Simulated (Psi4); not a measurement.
# GeH4O2 (SMILES [OH][GeH2][OH]): HF/STO-3G

Aim: the vertical singlet–triplet gap of GeH4O2 at HF/STO-3G, from 2 runs. The job is set up through an ASE script.

Program for the calculation: Psi4 1.11.

2 further runs of the same task are left out: 2 set aside as unsound or not needed. Runs told in other sessions of the task aren't counted.

### Step 1. The structure to begin with

GeH4O2 has 7 atoms, charge 0, and is taken as a singlet. As SMILES, `[OH][GeH2][OH]`. Geometry: relaxed at PBE0-D4/def2-TZVP. This is one conformer, not always the lowest.

Bond lengths: O1–Ge2 1.776 Å, Ge2–O3 1.773 Å, O1–H4 0.959 Å, Ge2–H5 1.543 Å, Ge2–H6 1.525 Å, O3–H7 0.959 Å. Angles: O1–Ge2–O3 110.8°, O1–Ge2–H5 108.6°, O1–Ge2–H6 106.6°, O3–Ge2–H5 109.7°, O3–Ge2–H6 104.9°, Ge2–O1–H4 113.3°, Ge2–O3–H7 113.6°, H5–Ge2–H6 116.1°.

### Step 2. A single-point energy at HF/STO-3G

Input file geh4o2_ase.py:

```python
import numpy as np
from ase.calculators.psi4 import Psi4
from ase import Atoms

atoms = Atoms(['O', 'Ge', 'O', 'H', 'H', 'H', 'H'], positions=[
    [-1.491300, -0.416000, -0.173900],
    [0.023500, 0.377000, 0.305300],
    [1.347400, -0.798900, 0.400600],
    [-1.634900, -0.418700, -1.122100],
    [0.363400, 1.460500, -0.739100],
    [-0.172500, 0.863100, 1.737300],
    [1.625600, -1.135200, -0.453800],
])
calc = Psi4(atoms=atoms, method='scf', basis='STO-3G', memory='2200MB', num_threads=1, charge=0, multiplicity=1, label='psi4-calc', reference='rhf')
calc.psi4.set_options({'puream': True, 'e_convergence': 1e-09, 'd_convergence': 1e-08, 'scf_type': 'pk'})
atoms.calc = calc

print(f'energy: {atoms.get_potential_energy():.6f} eV')
```

Run with:

```sh
python geh4o2_ase.py
```

psi4-calc.dat:

```text
[...]
  Running in c1 symmetry.
[...]
  Nuclear repulsion =  219.679499594560724
[...]
  Multiplicity = 1
[...]
  Nalpha       = 26
  Nbeta        = 26
[...]
    Number of basis functions: 32
[...]
   @RHF iter   1: -2201.50077400019200   -3.79998e+00   1.90595e-02 ADIIS/DIIS
[...]
   @RHF iter  10: -2201.77212454857045   -8.18545e-12   6.95436e-09 DIIS
[...]
    Orbital Energies [Eh]
    ---------------------
    Doubly Occupied:
       1A   -400.593980     2A    -50.436069     3A    -45.500092
       4A    -45.499984     5A    -45.499726     6A    -20.176739
       7A    -20.176533     8A     -6.519986     9A     -4.561642
      10A     -4.561350    11A     -4.560709    12A     -1.233265
      13A     -1.216799    14A     -0.705045    15A     -0.703432
      16A     -0.702642    17A     -0.699581    18A     -0.698779
      19A     -0.661719    20A     -0.539663    21A     -0.529530
      22A     -0.446613    23A     -0.396417    24A     -0.385026
      25A     -0.335744    26A     -0.331965
[...]
  @RHF Final Energy: -2201.77212454857045
   => Energetics <=
    Nuclear Repulsion Energy =            219.6794995945607241
    One-Electron Energy =               -3527.5571840645025077
    Two-Electron Energy =                1106.1055599213716505
    Total Energy =                      -2201.7721245485699910
[...]
 Multipole Moments:
 ------------------------------------------------------------------------------------
     Multipole            Electronic (a.u.)      Nuclear  (a.u.)        Total (a.u.)
 ------------------------------------------------------------------------------------
 L = 1.  Multiply by 2.5417464519 to convert [e a0] to [Debye]
 Dipole X            :          0.2004269           -0.0702225            0.1302044
 Dipole Y            :          2.7828638           -2.3478850            0.4349788
 Dipole Z            :          1.2792617           -2.0944336           -0.8151719
 Magnitude           :                                                    0.9330943
[...]
```

Standard output:

```text
energy: -59913.271219 eV
```

It took 1.2 s on 1 thread of AMD EPYC 9R45 (Zen 5), shared host; peak memory 0.24 GiB.

### Step 3. The triplet: energy and forces at UHF/STO-3G

Input file run_ase.py:

```python
import numpy as np
from ase.calculators.psi4 import Psi4
from ase import Atoms

mol = Atoms(['O', 'Ge', 'O', 'H', 'H', 'H', 'H'], positions=[
    [-1.491300, -0.416000, -0.173900],
    [0.023500, 0.377000, 0.305300],
    [1.347400, -0.798900, 0.400600],
    [-1.634900, -0.418700, -1.122100],
    [0.363400, 1.460500, -0.739100],
    [-0.172500, 0.863100, 1.737300],
    [1.625600, -1.135200, -0.453800],
])
calc = Psi4(atoms=mol, method='scf', basis='STO-3G', memory='2200MB', num_threads=1, charge=0, multiplicity=3, label='geh4o2', reference='uhf')
calc.psi4.set_options({'puream': True, 'e_convergence': 1e-09, 'd_convergence': 1e-08, 'scf_type': 'pk', 'maxiter': 100})
mol.calc = calc

forces = mol.get_forces()
print(f'energy: {mol.get_potential_energy():.6f} eV')
print('forces / eV A^-1')
print(np.round(forces, 5))
```

Run with:

```sh
python run_ase.py
```

geh4o2.dat, cut to the lines that bear on the results:

```text
[...]
  Running in c1 symmetry.
[...]
  Nuclear repulsion =  219.679499594560724
[...]
  Multiplicity = 3
[...]
  Nalpha       = 27
  Nbeta        = 25
[...]
    Number of basis functions: 32
[...]
   @UHF iter   1: -2201.06457733104162   -3.36379e+00   2.09740e-02 ADIIS/DIIS
[...]
   @UHF iter  21: -2201.49122882539223    9.09495e-13   4.28011e-09 DIIS
[...]
   @S^2 Observed:                2.004112939E+00
[...]
  @UHF Final Energy: -2201.49122882539223
   => Energetics <=
    Nuclear Repulsion Energy =            219.6794995945607241
    One-Electron Energy =               -3528.7919250020277104
    Two-Electron Energy =                1107.6211965820746173
    Total Energy =                      -2201.4912288253926818
  UHF NO Occupations:
  HONO-2 :   25  A 1.9987310
  HONO-1 :   26  A 1.0000000
  HONO-0 :   27  A 1.0000000
  LUNO+0 :   28  A 0.0012690
  LUNO+1 :   29  A 0.0005245
[...]
 Multipole Moments:
 ------------------------------------------------------------------------------------
     Multipole            Electronic (a.u.)      Nuclear  (a.u.)        Total (a.u.)
 ------------------------------------------------------------------------------------
 L = 1.  Multiply by 2.5417464519 to convert [e a0] to [Debye]
 Dipole X            :          1.1470712           -0.0702225            1.0768487
 Dipole Y            :          2.0374614           -2.3478850           -0.3104235
 Dipole Z            :          1.4960018           -2.0944336           -0.5984318
 Magnitude           :                                                    1.2704670
[...]
  -Total Gradient:
     Atom            X                  Y                   Z
    ------   -----------------  -----------------  -----------------
       1        0.013601715961    -0.008329258488    -0.046610593974
       2        0.134793173552    -0.132020831136     0.021778360896
       3       -0.127058452949     0.093977351431    -0.118149229760
       4       -0.004595222301    -0.006191585260     0.034581236297
       5        0.019929110326     0.006440228403    -0.032664993144
       6        0.005505143217    -0.003859026744     0.035992873923
       7       -0.042175467799     0.049983121765     0.105072345763
[...]
```

The script printed:

```text
energy: -59905.627657 eV
forces / eV A^-1
[[-0.69943  0.42831  2.39681]
 [-6.93134  6.78878 -1.11989]
 [ 6.53361 -4.83251  6.07548]
 [ 0.2363   0.31838 -1.77824]
 [-1.0248  -0.33117  1.6797 ]
 [-0.28309  0.19844 -1.85083]
 [ 2.16875 -2.57024 -5.40304]]
```

It took 1.5 s on 1 thread of AMD EPYC 9R45 (Zen 5), shared host; peak memory 0.23 GiB.

### Step 4. Results

At HF/STO-3G:

```
                                        quantity           value
                           singlet: total energy  -2201.77212 Eh
                          singlet: dipole moment          2.37 D
                            singlet: HOMO energy        -9.03 eV
                            singlet: LUMO energy        11.72 eV
                          singlet: HOMO–LUMO gap        20.76 eV
                           triplet: total energy  -2201.49123 Eh
                          triplet: dipole moment          3.23 D
     triplet: HOMO energy (highest over α and β)         0.60 eV
      triplet: LUMO energy (lowest over α and β)         5.97 eV
                                   triplet: ⟨S²⟩           2.004
               triplet: largest force on an atom     10.147 eV/Å
vertical energy of the triplet above the singlet        7.644 eV
```

In words: At this shape the triplet lies 7.64 eV (737 kJ/mol) above the singlet. In a minimal basis such a difference can be off by several eV, whatever the method.
